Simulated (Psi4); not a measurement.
# [AlF4]− (fluoroaluminate) at BLYP/6-311+G(d,p)

What is the vertical ionisation energy of [AlF4]− (fluoroaluminate) at BLYP/6-311+G**? 

The calculation is run with Psi4 1.11.

2 further runs of the same task are left out: 2 set aside as unsound or not needed.

## (1) The system as given

[AlF4]− has 5 atoms, charge -1, and is taken as a singlet. SMILES: `[F][Al-]([F])([F])[F]`. Geometry: relaxed at PBE0-D4/def2-TZVPD.

Bond lengths: F1–Al2 1.689 Å, Al2–F3 1.689 Å, Al2–F4 1.689 Å, Al2–F5 1.689 Å. Angles: F1–Al2–F3 109.5°, F1–Al2–F4 109.5°, F1–Al2–F5 109.5°, F3–Al2–F4 109.5°, F3–Al2–F5 109.5°, F4–Al2–F5 109.5°.

## (2) Energy and gradient at BLYP/6-311+G(d,p)

The input, input.inp:

```
memory 2200 MB

molecule {
  -1 1
  F     -0.101500    -0.294000     1.660000
  Al     0.000000     0.000000     0.000000
  F     -1.343000     0.895800    -0.496200
  F      0.034500    -1.469900    -0.831000
  F      1.409900     0.868100    -0.332800
  symmetry c1
  no_reorient
  no_com
}

set {
  basis 6-311+G**
  puream true
  e_convergence 1e-09
  d_convergence 1e-08
  scf_type pk
  dft_radial_points 99
  dft_spherical_points 590
}

energy_value = gradient('blyp')
```

Launch:

```
psi4 -i input.inp -o input.out -n 1
```

input.out, cut to the lines that bear on the results:

```text
[...]
  Running in c1 symmetry.
[...]
  Nuclear repulsion =  239.890506033856099
[...]
  Multiplicity = 1
[...]
  Nalpha       = 25
  Nbeta        = 25
[...]
    Number of basis functions: 118
[...]
   @RKS iter   1:  -641.93868769445078   -6.59065e-01   9.71137e-03 ADIIS/DIIS
[...]
   @RKS iter  10:  -642.32682952180869   -6.25278e-12   5.79881e-09 DIIS
[...]
    Orbital Energies [Eh]
    ---------------------
    Doubly Occupied:
       1A    -55.232103     2A    -24.041451     3A    -24.041439
       4A    -24.041434     5A    -24.041432     6A     -3.744070
       7A     -2.353315     8A     -2.353315     9A     -2.353315
      10A     -0.849126    11A     -0.832884    12A     -0.832874
      13A     -0.832873    14A     -0.232458    15A     -0.187167
      16A     -0.187163    17A     -0.187162    18A     -0.154431
      19A     -0.154430    20A     -0.149308    21A     -0.149307
      22A     -0.149307    23A     -0.125234    24A     -0.125233
      25A     -0.125230
[...]
  @RKS Final Energy:  -642.32682952180869
   => Energetics <=
    Nuclear Repulsion Energy =            239.8905060338560986
    One-Electron Energy =               -1385.7727518582246375
    Two-Electron Energy =                 564.5476515132405666
    DFT Exchange-Correlation Energy =     -60.9922352106807679
    Empirical Dispersion Energy =           0.0000000000000000
    VV10 Nonlocal Energy =                  0.0000000000000000
    Total Energy =                       -642.3268295218086905
[...]
 Multipole Moments:
 ------------------------------------------------------------------------------------
     Multipole            Electronic (a.u.)      Nuclear  (a.u.)        Total (a.u.)
 ------------------------------------------------------------------------------------
 L = 1.  Multiply by 2.5417464519 to convert [e a0] to [Debye]
 Dipole X            :          0.0018451           -0.0017008            0.0001443
 Dipole Y            :          0.0000275            0.0000000            0.0000275
 Dipole Z            :         -0.0000068           -0.0000000           -0.0000068
 Magnitude           :                                                    0.0001471
[...]
  -Total Gradient:
     Atom            X                  Y                   Z
    ------   -----------------  -----------------  -----------------
       1        0.001440316769     0.004128975787    -0.023283625284
       2        0.000020640738     0.000013311680    -0.000004863330
       3        0.018832949986    -0.012535170865     0.006954038560
       4       -0.000486361851     0.020594372114     0.011610648174
       5       -0.019737264510    -0.012185275271     0.004622411490
[...]
```

Run time: 14 s. Hardware: 1 thread of Intel Xeon 6975P-C (Granite Rapids), shared host; peak memory 0.68 GiB.

## (3) Doublet neutral AlF4, same level

The input, alf4.xyz:

```xyz
5
AlF4
F     -0.101500    -0.294000     1.660000
Al     0.000000     0.000000     0.000000
F     -1.343000     0.895800    -0.496200
F      0.034500    -1.469900    -0.831000
F      1.409900     0.868100    -0.332800
```

The input, alf4.py:

```python
import psi4

psi4.set_memory(2200000000)
psi4.set_num_threads(1)
psi4.core.set_output_file('output.dat', False)

with open('alf4.xyz') as f:
    atoms = ''.join(f.readlines()[2:])
mol = psi4.geometry('0 2\n' + atoms + 'symmetry c1\nno_reorient\nno_com')

psi4.set_options({
    'reference': 'uks',
    'puream': True,
    'e_convergence': 1e-09,
    'd_convergence': 1e-08,
    'scf_type': 'pk',
    'dft_radial_points': 99,
    'dft_spherical_points': 590,
    'maxiter': 100,
})

result = psi4.gradient("blyp/6-311+G**", molecule=mol)
print('gradient / Eh bohr^-1')
print(result.np.round(6))
```

Launch:

```
python alf4.py
```

output.dat, cut to the lines that bear on the results:

```text
[...]
  Running in c1 symmetry.
[...]
  Nuclear repulsion =  239.890506033856099
[...]
  Multiplicity = 2
[...]
  Nalpha       = 25
  Nbeta        = 24
[...]
    Number of basis functions: 118
[...]
   @UKS iter   1:  -641.86945808281678   -5.89835e-01   7.09115e-03 DIIS/ADIIS
[...]
   @UKS iter  41:  -642.07519747886579   -2.84217e-12   4.41512e-09 DIIS
[...]
   @S^2 Observed:                7.520170205E-01
[...]
  @UKS Final Energy:  -642.07519747886579
   => Energetics <=
    Nuclear Repulsion Energy =            239.8905060338560986
    One-Electron Energy =               -1372.5135276662094839
    Two-Electron Energy =                 551.1478350217279285
    DFT Exchange-Correlation Energy =     -60.6000108682403962
    Empirical Dispersion Energy =           0.0000000000000000
    VV10 Nonlocal Energy =                  0.0000000000000000
    Total Energy =                       -642.0751974788657890
[...]
 Multipole Moments:
 ------------------------------------------------------------------------------------
     Multipole            Electronic (a.u.)      Nuclear  (a.u.)        Total (a.u.)
 ------------------------------------------------------------------------------------
 L = 1.  Multiply by 2.5417464519 to convert [e a0] to [Debye]
 Dipole X            :          0.0017127           -0.0017008            0.0000119
 Dipole Y            :         -0.0000257            0.0000000           -0.0000257
 Dipole Z            :          0.0000030           -0.0000000            0.0000030
 Magnitude           :                                                    0.0000285
[...]
  -Total Gradient:
     Atom            X                  Y                   Z
    ------   -----------------  -----------------  -----------------
       1        0.003446419318     0.004911307892    -0.020578982088
       2        0.000014480756     0.000012099009    -0.000004038784
       3        0.016278897222    -0.013091025124     0.004691373746
       4       -0.002509949119     0.019137395064     0.009219402511
       5       -0.017152982476    -0.010958400996     0.006566875947
[...]
```

Standard output:

```text
gradient / Eh bohr^-1
[[ 3.4460e-03  4.9110e-03 -2.0579e-02]
 [ 1.4000e-05  1.2000e-05 -4.0000e-06]
 [ 1.6279e-02 -1.3091e-02  4.6910e-03]
 [-2.5100e-03  1.9137e-02  9.2190e-03]
 [-1.7153e-02 -1.0958e-02  6.5670e-03]]
```

Wall time 49 s (1 thread of Intel Xeon 6975P-C (Granite Rapids), shared host); peak memory 0.68 GiB.

## (4) Summary of results

At BLYP/6-311+G**:

| quantity | value |
| --- | --- |
| singlet [AlF4]−: total energy | -642.32683 Eh |
| singlet [AlF4]−: HOMO energy | -3.41 eV |
| singlet [AlF4]−: LUMO energy | 3.48 eV |
| singlet [AlF4]−: HOMO–LUMO gap (to an unbound level, set by the basis) | 6.89 eV |
| singlet [AlF4]−: largest force on an atom | 1.218 eV/Å |
| doublet neutral AlF4: total energy | -642.07520 Eh |
| doublet neutral AlF4: dipole moment | 0.00 D |
| doublet neutral AlF4: HOMO energy (highest over α and β) | -10.41 eV |
| doublet neutral AlF4: LUMO energy (lowest over α and β) | -10.34 eV |
| doublet neutral AlF4: ⟨S²⟩ | 0.752 |
| doublet neutral AlF4: largest force on an atom | 1.102 eV/Å |
| vertical detachment energy (to the doublet neutral) | 6.847 eV |

What this shows: Removing an electron at fixed nuclei costs 6.85 eV (661 kJ/mol). The largest force (singlet [AlF4]−) is 1.22 eV/Å: the shape isn't a stationary point for this species at this level. The negative HOMO energy of the first species, 3.41 eV, lies 3.44 eV below that difference.
